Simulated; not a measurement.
**SrTe: a response run at many settings**

This session takes SrTe and sets out to vary one setting at a time.

Program: an electronic-structure code. Level of theory: DFT PBEsol, scalar-relativistic, plane waves, PAW. These are calculated values, not measurements.

### 1 The structure to begin with

It takes space group Fm-3m (No. 225, cubic). The conventional cell has a = 6.501 Å, b = 6.501 Å, c = 6.501 Å, α = 90.00°, β = 90.00°, γ = 90.00°. Sr (site symmetry m-3m) has 6 Te at 3.25 Å as nearest neighbours. Te (site symmetry m-3m) is surrounded by 6 Sr at 3.25 Å.

Coordinates:

```xyz
2
Lattice="0.0000 3.2505 3.2505 3.2505 0.0000 3.2505 3.2505 3.2505 0.0000" Properties=species:S:1:pos:R:3 pbc="T T T"
Sr    0.0000    0.0000    0.0000
Te    3.2505    3.2505    3.2505
```

The cell was made up by rule, so the compound may not exist in this form.

This is a trial structure, the rocksalt prototype, and another one may lie lower.

### 2 The reference run: elastic constants

The input, input.yaml:

```yaml
crystal:
  lattice:
    - [0.0, 3.2505, 3.2505]
    - [3.2505, 0.0, 3.2505]
    - [3.2505, 3.2505, 0.0]
  atoms:
    - { symbol: Sr, position: [0.0, 0.0, 0.0] }
    - { symbol: Te, position: [0.5, 0.5, 0.5] }
basis:
  ecutwfc: 420
kpoints:
  mp_grid: { grid: [8, 8, 8] }
hamiltonian:
  xc: pbesol
scf:
  occupations: { method: fixed }
output:
  forces: true
  stress: true
  eigenvalues: true
elastic:
  mode: relaxed_ion
  stencil: two_point
```

Started as:

```console
$ dft run input.yaml --threads 1 --pin off --max-ram 1228MiB --backend cpu --events-out ev --progress --plain --runs-dir out
```

Log (excerpt; [...] marks lines left out):

```text
Warning: RAYON_NUM_THREADS=1 ignored (pool sized by the plan → 1); use --threads N
[...]
Pseudopotentials: kind: paw
Pseudopotential: Sr, paw, valence charge 10, recommended cutoff 420 eV (normal), Sr.paw
Pseudopotential: Te, paw, valence charge 16, recommended cutoff 420 eV (normal), Te.paw
Functional definition: PBEsol
[...]
Crystal: 2 atoms, lattice volume = 68.688 Å³
Basis set: ecut = 420 eV, 1363 PW (Γ), exchange–correlation on 64×64×64 points (8 copies of the dense FFT grid, shifted against one another)
Bands: 17, of which v1, the nominal top of the filled ones, is band 13 counted from 1 (12 counted from 0)
Symmetry: 48 space group operations
Space group: Fm-3m (ITA 225), of the structure as read, at distance tolerance 4.1e-5 Å
k-points: 29 of 512
[...]
SCF iter   1: F=—  HF=-10397.192980 eV  |F-HF|=—  |Δ(HF+E_count)|=         —  Δρ=2.10e-3  dr2=4.52e-3  ethr=1.77e-3  ⟨swp⟩=6.2  Hψ=2541  notcnv=0  defer=34
[...]
SCF iter   6: F=-10397.191938 eV  HF=-10397.191938 eV  |F-HF|=1.82e-12  |Δ(HF+E_count)|=    0.00e0  Δρ=2.55e-9  dr2=2.08e-15  ethr=1.00e-12  ⟨swp⟩=5.0  Hψ=5788  notcnv=0
[...]
SCF converged after 9 iterations
Free energy (F): -10397.191949 eV
[...]
E sigma→0 (E₀):  -10397.191949 eV
Fermi energy:    7.423776 eV
[...]
--- Forces (eV/Å), atoms counted from 1 ---
  atom   1  Sr    -0.00000000     0.00000000    -0.00000000
  atom   2  Te     0.00000000    -0.00000000    -0.00000000
[...]
--- Stress (GPa, compression-positive) ---
[...]
        11.863    107.133     11.863     -0.000     -0.000     -0.000
        11.863     11.863    107.133     -0.000     -0.000      0.000
        -0.000      0.000      0.000     14.560      0.000      0.000
         0.000     -0.000      0.000     -0.000     14.560      0.000
         0.000     -0.000     -0.000      0.000     -0.000     14.560
  reference stress σ⁰ (GPa):     -1.916     -1.916     -1.916      0.000     -0.000     -0.000
  C* (energy form; C + prestress term) asymmetry max|C*_kj − C*_jk| = 7.105e-15 GPa — a small one proves nothing (zero by symmetry where the batch's group is 432, −43m or m−3m); a large one is finite-difference/SCF noise where every solve meets its electron count
  moduli (Voigt/Reuss/Hill, GPa): K = 43.62/43.62/43.62   G = 27.79/20.16/23.97   E = 60.79   ν = 0.268
  mechanically stable: yes (min eigenvalue of sym C = 14.56 GPa)
  strain η (Voigt 11):  stress-route row diagonal C_11 = 107.13 GPa, energy-path curvature d²(F+E_count+ΔE)/dδ²/Ω₀ = 107.08 GPa
         δ    σ_11 (GPa)             F (eV)   n_scf  n_hpsi   n_pw
    -2.000e-3      -2.1324      -10397.1902165       7   19566   1363   relax 0 steps, max|allowed force component| 6.90e-31 eV/Å
     2.000e-3      -1.7039      -10397.1935017       6   15766   1363   relax 0 steps, max|allowed force component| 5.32e-29 eV/Å
  strain η (Voigt 23):  stress-route row diagonal C_44 = 14.56 GPa, energy-path curvature d²(F+E_count+ΔE)/dδ²/Ω₀ = 15.46 GPa
         δ    σ_23 (GPa)             F (eV)   n_scf  n_hpsi   n_pw
    -2.000e-3      -0.0291      -10397.1919379       7   29409   1363   relax 0 steps, max|allowed force component| 2.76e-29 eV/Å
     2.000e-3       0.0291      -10397.1919379       6   27969   1363   relax 0 steps, max|allowed force component| 3.90e-29 eV/Å
```

Wall time 40 s (1 thread of Arm Neoverse N1, shared host); peak memory 0.4 GiB.

The cell stands under 1.9 GPa, so these are stress–strain coefficients at that pressure.

Derived from the tensor and the density, 5.203 g/cm³, with v_l = √((B+4G/3)/ρ), v_t = √(G/ρ), v_m = [(2/v_t³+1/v_l³)/3]^(−1/3) and Θ = (ħ/k_B)·v_m·(6π²n/V)^(1/3):

| quantity | value |
| --- | --- |
| bulk modulus B | 43.6 GPa |
| shear modulus G | 24.0 GPa |
| B/G | 1.82 |
| universal anisotropy index | 1.89 |
| sound speeds v_l, v_t | 3811, 2147 m/s |
| Debye temperature Θ | 219 K |

Young's modulus by Cartesian direction:

| direction | E (GPa) |
| --- | --- |
| (1, 0, 0) | 105 |
| (0, 1, 0) | 105 |
| (0, 0, 1) | 105 |
| (1, 1, 0) | 47 |
| (1, 0, 1) | 47 |
| (0, 1, 1) | 47 |
| (1, 1, 1) | 39 |

### 3 Changed: cutoff 150 eV

input.yaml: that of step 2 with these lines changed.

```diff
@@ -9,3 +9,3 @@
 basis:
-  ecutwfc: 420
+  ecutwfc: 150
 kpoints:
@@ -16,2 +16,3 @@
   occupations: { method: fixed }
+  max_iter: 80
 output:
```

Started as:

```console
$ dft run input.yaml --threads 1 --pin off --max-ram 1228MiB --backend cpu --events-out ev --progress --plain --runs-dir out
```

Log (excerpt; [...] marks lines left out):

```text
[...]
SCF converged after 10 iterations
Free energy (F): -10343.557178 eV
[...]
E sigma→0 (E₀):  -10343.557178 eV
Fermi energy:    7.172233 eV
[...]
--- Forces (eV/Å), atoms counted from 1 ---
  atom   1  Sr    -0.00000000     0.00000000    -0.00000000
  atom   2  Te     0.00000000    -0.00000000    -0.00000000
[...]
--- Stress (GPa, compression-positive) ---
        0.565575       0.000000       0.000000
       -0.000000       0.565575       0.000000
        0.000000      -0.000000       0.565575
  P = ⅓ Tr σ = 0.5656 GPa (5.656 kbar)
--- Band table (eV; the first three rows and the last of 29) ---
  k-point 0: bands = ["-31.9970", "-31.9970", "-30.9697", "-30.9697", "-30.9697", "-27.8206", "-9.3278", "-9.3278", "-9.3278", "-3.8849", "7.1722", "7.1722", "7.1722", "9.9278", "10.9243", "10.9243", "10.9243"]
[...]
  moduli (Voigt/Reuss/Hill, GPa): K = 48.55/48.55/48.55   G = 87.03/86.65/86.84   E = 163.22   ν = -0.060
  mechanically stable: yes (min eigenvalue of sym C = 82.25 GPa)
  strain η (Voigt 11):  stress-route row diagonal C_11 = 174.17 GPa, energy-path curvature d²(F+E_count+ΔE)/dδ²/Ω₀ = 4446.57 GPa
         δ    σ_11 (GPa)             F (eV)   n_scf  n_hpsi   n_pw
    -2.000e-3      -0.7312      -10343.4887943       7   16035    302   relax 0 steps, max|allowed force component| 6.26e-30 eV/Å
     2.000e-3      -0.0345      -10343.6723738       7   17280    302   relax 0 steps, max|allowed force component| 9.35e-29 eV/Å
  strain η (Voigt 23):  stress-route row diagonal C_44 = 82.25 GPa, energy-path curvature d²(F+E_count+ΔE)/dδ²/Ω₀ = 3648.80 GPa
         δ    σ_23 (GPa)             F (eV)   n_scf  n_hpsi   n_pw
    -2.000e-3      -0.1645      -10343.5814395       7   25838    302   relax 0 steps, max|allowed force component| 9.15e-29 eV/Å
     2.000e-3       0.1645      -10343.5814395       7   25873    302   relax 0 steps, max|allowed force component| 7.69e-29 eV/Å
```

Wall time 11 s (1 thread of Arm Neoverse N1, shared host); peak memory 0.3 GiB.

### 4 Trial: occupations fermi-dirac, width 0.05 eV

input.yaml: that of step 3 with these lines changed.

```diff
@@ -9,3 +9,3 @@
 basis:
-  ecutwfc: 150
+  ecutwfc: 420
 kpoints:
@@ -15,4 +15,3 @@
 scf:
-  occupations: { method: fixed }
-  max_iter: 80
+  occupations: { method: fermi_dirac, width: 0.05 }
 output:
```

Started as:

```console
$ dft run input.yaml --threads 1 --pin off --max-ram 1228MiB --backend cpu --events-out ev --progress --plain --runs-dir out
```

Log (excerpt; [...] marks lines left out):

```text
Warning: RAYON_NUM_THREADS=1 ignored (pool sized by the plan → 1); use --threads N
[...]
[... 4 set-up lines as earlier in the session ...]
[...]
Crystal: 2 atoms, lattice volume = 68.688 Å³
Basis set: ecut = 420 eV, 1363 PW (Γ), exchange–correlation on 64×64×64 points (8 copies of the dense FFT grid, shifted against one another)
Bands: 17, of which v1, the nominal top of the filled ones, is band 13 counted from 1 (12 counted from 0)
[... 2 set-up lines as earlier in the session ...]
k-points: 29 of 512
[...]
SCF iter   1: F=—  HF=-10397.192428 eV  |F-HF|=—  |Δ(HF+E_count)|=         —  Δρ=2.07e-3  dr2=4.25e-3  ethr=1.77e-3  ⟨swp⟩=9.1  Hψ=3195  notcnv=0
[...]
  moduli (Voigt/Reuss/Hill, GPa): K = 43.62/43.62/43.62   G = 27.79/20.16/23.97   E = 60.79   ν = 0.268
  mechanically stable: yes (min eigenvalue of sym C = 14.56 GPa)
  strain η (Voigt 11):  stress-route row diagonal C_11 = 107.13 GPa, energy-path curvature d²(F+E_count+ΔE)/dδ²/Ω₀ = 107.08 GPa
         δ    σ_11 (GPa)             F (eV)   n_scf  n_hpsi   n_pw
    -2.000e-3      -2.1324      -10397.1902165       7   20695   1363   relax 0 steps, max|allowed force component| 2.37e-30 eV/Å
     2.000e-3      -1.7039      -10397.1935017       6   17019   1363   relax 0 steps, max|allowed force component| 4.61e-29 eV/Å
  strain η (Voigt 23):  stress-route row diagonal C_44 = 14.56 GPa, energy-path curvature d²(F+E_count+ΔE)/dδ²/Ω₀ = 15.46 GPa
         δ    σ_23 (GPa)             F (eV)   n_scf  n_hpsi   n_pw
    -2.000e-3      -0.0291      -10397.1919379       7   31271   1363   relax 0 steps, max|allowed force component| 3.47e-29 eV/Å
     2.000e-3       0.0291      -10397.1919379       6   29861   1363   relax 0 steps, max|allowed force component| 3.90e-29 eV/Å
```

Run time: 43 s. Hardware: 1 thread of Arm Neoverse N1, shared host; peak memory 0.41 GiB.

### 5 Trial: occupations methfessel-paxton, width 0.2 eV

input.yaml: that of step 4 with these lines changed.

```diff
@@ -15,3 +15,3 @@
 scf:
-  occupations: { method: fermi_dirac, width: 0.05 }
+  occupations: { method: methfessel_paxton, width: 0.2 }
 output:
```

Started as:

```console
$ dft run input.yaml --threads 1 --pin off --max-ram 1228MiB --backend cpu --events-out ev --progress --plain --runs-dir out
```

Log (excerpt; [...] marks lines left out):

```text
Warning: RAYON_NUM_THREADS=1 ignored (pool sized by the plan → 1); use --threads N
[...]
[... 4 set-up lines as earlier in the session ...]
[...]
Crystal: 2 atoms, lattice volume = 68.688 Å³
Basis set: ecut = 420 eV, 1363 PW (Γ), exchange–correlation on 64×64×64 points (8 copies of the dense FFT grid, shifted against one another)
Bands: 17, of which v1, the nominal top of the filled ones, is band 13 counted from 1 (12 counted from 0)
[... 2 set-up lines as earlier in the session ...]
k-points: 29 of 512
[...]
SCF iter   1: F=—  HF=-10397.192445 eV  |F-HF|=—  |Δ(HF+E_count)|=         —  Δρ=2.07e-3  dr2=4.27e-3  ethr=1.77e-3  ⟨swp⟩=8.3  Hψ=2994  notcnv=0
[...]
  moduli (Voigt/Reuss/Hill, GPa): K = 43.62/43.62/43.62   G = 27.79/20.16/23.97   E = 60.79   ν = 0.268
  mechanically stable: yes (min eigenvalue of sym C = 14.56 GPa)
  strain η (Voigt 11):  stress-route row diagonal C_11 = 107.13 GPa, energy-path curvature d²(F+E_count+ΔE)/dδ²/Ω₀ = 107.08 GPa
         δ    σ_11 (GPa)             F (eV)   n_scf  n_hpsi   n_pw
    -2.000e-3      -2.1324      -10397.1902165       7   20485   1363   relax 0 steps, max|allowed force component| 1.38e-30 eV/Å
     2.000e-3      -1.7039      -10397.1935017       6   16824   1363   relax 0 steps, max|allowed force component| 4.69e-29 eV/Å
  strain η (Voigt 23):  stress-route row diagonal C_44 = 14.56 GPa, energy-path curvature d²(F+E_count+ΔE)/dδ²/Ω₀ = 15.46 GPa
         δ    σ_23 (GPa)             F (eV)   n_scf  n_hpsi   n_pw
    -2.000e-3      -0.0291      -10397.1919379       7   30985   1363   relax 0 steps, max|allowed force component| 2.84e-29 eV/Å
     2.000e-3       0.0291      -10397.1919379       6   29539   1363   relax 0 steps, max|allowed force component| 3.90e-29 eV/Å
```

It took 42 s on 1 thread of Arm Neoverse N1, shared host; peak memory 0.41 GiB.

### 6 The same with occupations cold, width 0.3 eV

input.yaml: that of step 5 with these lines changed.

```diff
@@ -15,3 +15,3 @@
 scf:
-  occupations: { method: methfessel_paxton, width: 0.2 }
+  occupations: { method: cold, width: 0.3 }
 output:
```

Started as:

```console
$ dft run input.yaml --threads 1 --pin off --max-ram 1228MiB --backend cpu --events-out ev --progress --plain --runs-dir out
```

Log (excerpt; [...] marks lines left out):

```text
Warning: RAYON_NUM_THREADS=1 ignored (pool sized by the plan → 1); use --threads N
[...]
[... 4 set-up lines as earlier in the session ...]
[...]
Crystal: 2 atoms, lattice volume = 68.688 Å³
Basis set: ecut = 420 eV, 1363 PW (Γ), exchange–correlation on 64×64×64 points (8 copies of the dense FFT grid, shifted against one another)
Bands: 17, of which v1, the nominal top of the filled ones, is band 13 counted from 1 (12 counted from 0)
[... 2 set-up lines as earlier in the session ...]
k-points: 29 of 512
[...]
SCF iter   1: F=—  HF=-10397.191884 eV  |F-HF|=—  |Δ(HF+E_count)|=         —  Δρ=2.08e-3  dr2=4.26e-3  ethr=1.77e-3  ⟨swp⟩=8.1  Hψ=2915  notcnv=0
[...]
  mechanically stable: yes (min eigenvalue of sym C = 14.56 GPa)
  the curvature is of F+E_count+ΔE; each member's electron-count term is in elastic_members.tsv (e_count_term_ev)
  strain η (Voigt 11):  stress-route row diagonal C_11 = 107.13 GPa, energy-path curvature d²(F+E_count+ΔE)/dδ²/Ω₀ = 107.08 GPa
         δ    σ_11 (GPa)             F (eV)   n_scf  n_hpsi   n_pw
    -2.000e-3      -2.1324      -10397.1902155      12   30015   1363   relax 0 steps, max|allowed force component| 3.11e-30 eV/Å
     2.000e-3      -1.7039      -10397.1935008      11   28112   1363   relax 0 steps, max|allowed force component| 4.61e-29 eV/Å
  strain η (Voigt 23):  stress-route row diagonal C_44 = 14.56 GPa, energy-path curvature d²(F+E_count+ΔE)/dδ²/Ω₀ = 15.46 GPa
         δ    σ_23 (GPa)             F (eV)   n_scf  n_hpsi   n_pw
    -2.000e-3      -0.0291      -10397.1919369      10   44209   1363   relax 0 steps, max|allowed force component| 3.35e-29 eV/Å
     2.000e-3       0.0291      -10397.1919369      11   48622   1363   relax 0 steps, max|allowed force component| 3.90e-29 eV/Å
```

Run time: 61 s. Hardware: 1 thread of Arm Neoverse N1, shared host; peak memory 0.41 GiB.

### 7 The same with strain amplitude 0.001

input.yaml: that of step 6 with these lines changed.

```diff
@@ -15,3 +15,3 @@
 scf:
-  occupations: { method: cold, width: 0.3 }
+  occupations: { method: fixed }
 output:
@@ -23 +23,2 @@
   stencil: two_point
+  amplitude: 0.001
```

Started as:

```console
$ dft run input.yaml --threads 1 --pin off --max-ram 1228MiB --backend cpu --events-out ev --progress --plain --runs-dir out
```

Log (excerpt; [...] marks lines left out):

```text
Warning: RAYON_NUM_THREADS=1 ignored (pool sized by the plan → 1); use --threads N
[...]
[... 4 set-up lines as earlier in the session ...]
[...]
Crystal: 2 atoms, lattice volume = 68.688 Å³
Basis set: ecut = 420 eV, 1363 PW (Γ), exchange–correlation on 64×64×64 points (8 copies of the dense FFT grid, shifted against one another)
Bands: 17, of which v1, the nominal top of the filled ones, is band 13 counted from 1 (12 counted from 0)
[... 2 set-up lines as earlier in the session ...]
k-points: 29 of 512
[...]
SCF iter   1: F=—  HF=-10397.192980 eV  |F-HF|=—  |Δ(HF+E_count)|=         —  Δρ=2.10e-3  dr2=4.52e-3  ethr=1.77e-3  ⟨swp⟩=6.2  Hψ=2541  notcnv=0  defer=34
[...]
  moduli (Voigt/Reuss/Hill, GPa): K = 43.62/43.62/43.62   G = 27.79/20.16/23.97   E = 60.78   ν = 0.268
  mechanically stable: yes (min eigenvalue of sym C = 14.56 GPa)
  strain η (Voigt 11):  stress-route row diagonal C_11 = 107.13 GPa, energy-path curvature d²(F+E_count+ΔE)/dδ²/Ω₀ = 106.95 GPa
         δ    σ_11 (GPa)             F (eV)   n_scf  n_hpsi   n_pw
    -1.000e-3      -2.0233      -10397.1911066       7   18595   1363   relax 0 steps, max|allowed force component| 5.08e-30 eV/Å
     1.000e-3      -1.8091      -10397.1927487       6   17738   1363   relax 0 steps, max|allowed force component| 5.32e-29 eV/Å
  strain η (Voigt 23):  stress-route row diagonal C_44 = 14.56 GPa, energy-path curvature d²(F+E_count+ΔE)/dδ²/Ω₀ = 15.33 GPa
         δ    σ_23 (GPa)             F (eV)   n_scf  n_hpsi   n_pw
    -1.000e-3      -0.0146      -10397.1919474       6   28131   1363   relax 0 steps, max|allowed force component| 2.52e-29 eV/Å
     1.000e-3       0.0146      -10397.1919474       6   26862   1363   relax 0 steps, max|allowed force component| 1.26e-29 eV/Å
```

It took 40 s on 1 thread of Arm Neoverse N1, shared host; peak memory 0.41 GiB.

### 8 The same with occupations fermi-dirac, width 0.5 eV

input.yaml: that of step 7 with these lines changed.

```diff
@@ -15,3 +15,4 @@
 scf:
-  occupations: { method: fixed }
+  occupations: { method: fermi_dirac, width: 0.5 }
+  max_iter: 60
 output:
@@ -23,2 +24 @@
   stencil: two_point
-  amplitude: 0.001
```

Started as:

```console
$ dft run input.yaml --threads 1 --pin off --max-ram 1228MiB --backend cpu --events-out ev --progress --plain --runs-dir out
```

Log (excerpt; [...] marks lines left out):

```text
Warning: RAYON_NUM_THREADS=1 ignored (pool sized by the plan → 1); use --threads N
band count auto-derived: 24 (N_el = 26.0; filled up to band 13; 17 by the electrons, moments and atoms)
[...]
[... 4 set-up lines as earlier in the session ...]
[...]
Crystal: 2 atoms, lattice volume = 68.688 Å³
Basis set: ecut = 420 eV, 1363 PW (Γ), exchange–correlation on 64×64×64 points (8 copies of the dense FFT grid, shifted against one another)
Bands: 24, of which v1, the nominal top of the filled ones, is band 13 counted from 1 (12 counted from 0)
[... 2 set-up lines as earlier in the session ...]
k-points: 29 of 512
[...]
  moduli (Voigt/Reuss/Hill, GPa): K = 42.56/42.56/42.56   G = 26.39/17.57/21.98   E = 56.26   ν = 0.280
  mechanically stable: yes (min eigenvalue of sym C = 12.37 GPa)
  strain η (Voigt 11):  stress-route row diagonal C_11 = 105.79 GPa, energy-path curvature d²(F+E_count+ΔE)/dδ²/Ω₀ = 105.74 GPa
         δ    σ_11 (GPa)             F (eV)   n_scf  n_hpsi   n_pw
    -2.000e-3      -2.0809      -10397.2628872       7   25012   1363   relax 0 steps, max|allowed force component| 4.73e-30 eV/Å
     2.000e-3      -1.6577      -10397.2660887       6   20158   1363   relax 0 steps, max|allowed force component| 5.32e-29 eV/Å
  strain η (Voigt 23):  stress-route row diagonal C_44 = 12.37 GPa, energy-path curvature d²(F+E_count+ΔE)/dδ²/Ω₀ = 13.25 GPa
         δ    σ_23 (GPa)             F (eV)   n_scf  n_hpsi   n_pw
    -2.000e-3      -0.0247      -10397.2645675       7   38370   1363   relax 0 steps, max|allowed force component| 4.06e-29 eV/Å
     2.000e-3       0.0247      -10397.2645675       6   34719   1363   relax 0 steps, max|allowed force component| 3.90e-29 eV/Å
```

Run time: 52 s. Hardware: 1 thread of Arm Neoverse N1, shared host; peak memory 0.44 GiB.

### 9 What each setting did

The elastic coefficients (GPa), the largest shift from the reference and the CPU time:

| setting | C11 | C12 | C44 | largest shift (GPa) | CPU time |
| --- | --- | --- | --- | --- | --- |
| reference settings | 107.1 | 11.9 | 14.6 | 0 | 40 s |
| cutoff 150 eV | 174.2 | -14.2 | 82.2 | 67.7 | 11 s |
| occupations fermi-dirac, width 0.05 eV | 107.1 | 11.9 | 14.6 | 0.0 | 43 s |
| occupations methfessel-paxton, width 0.2 eV | 107.1 | 11.9 | 14.6 | 0.0 | 42 s |
| occupations cold, width 0.3 eV | 107.1 | 11.9 | 14.6 | 0.0 | 61 s |
| strain amplitude 0.001 | 107.1 | 11.9 | 14.6 | 0.0 | 40 s |
| occupations fermi-dirac, width 0.5 eV | 105.8 | 10.9 | 12.4 | 2.2 | 52 s |

### 10 What came out

```
                    quantity                     value
 C11, C12, C44 (relaxed-ion)           107, 12, 15 GPa
B, G, E (Hill) (relaxed-ion)            44, 24, 61 GPa
 Poisson ratio (relaxed-ion)                      0.27
           Debye temperature                     219 K
              settings tried                         6
            without a result                         0
               largest shift  67.7 GPa (cutoff 150 eV)
```

What this shows: The tensor is positive definite (least eigenvalue 15 GPa), so the crystal resists every homogeneous strain. Largest effect: cutoff 150 eV (67.7 GPa). These runs have no spin-orbit coupling; with Te it would split and shift bands. 
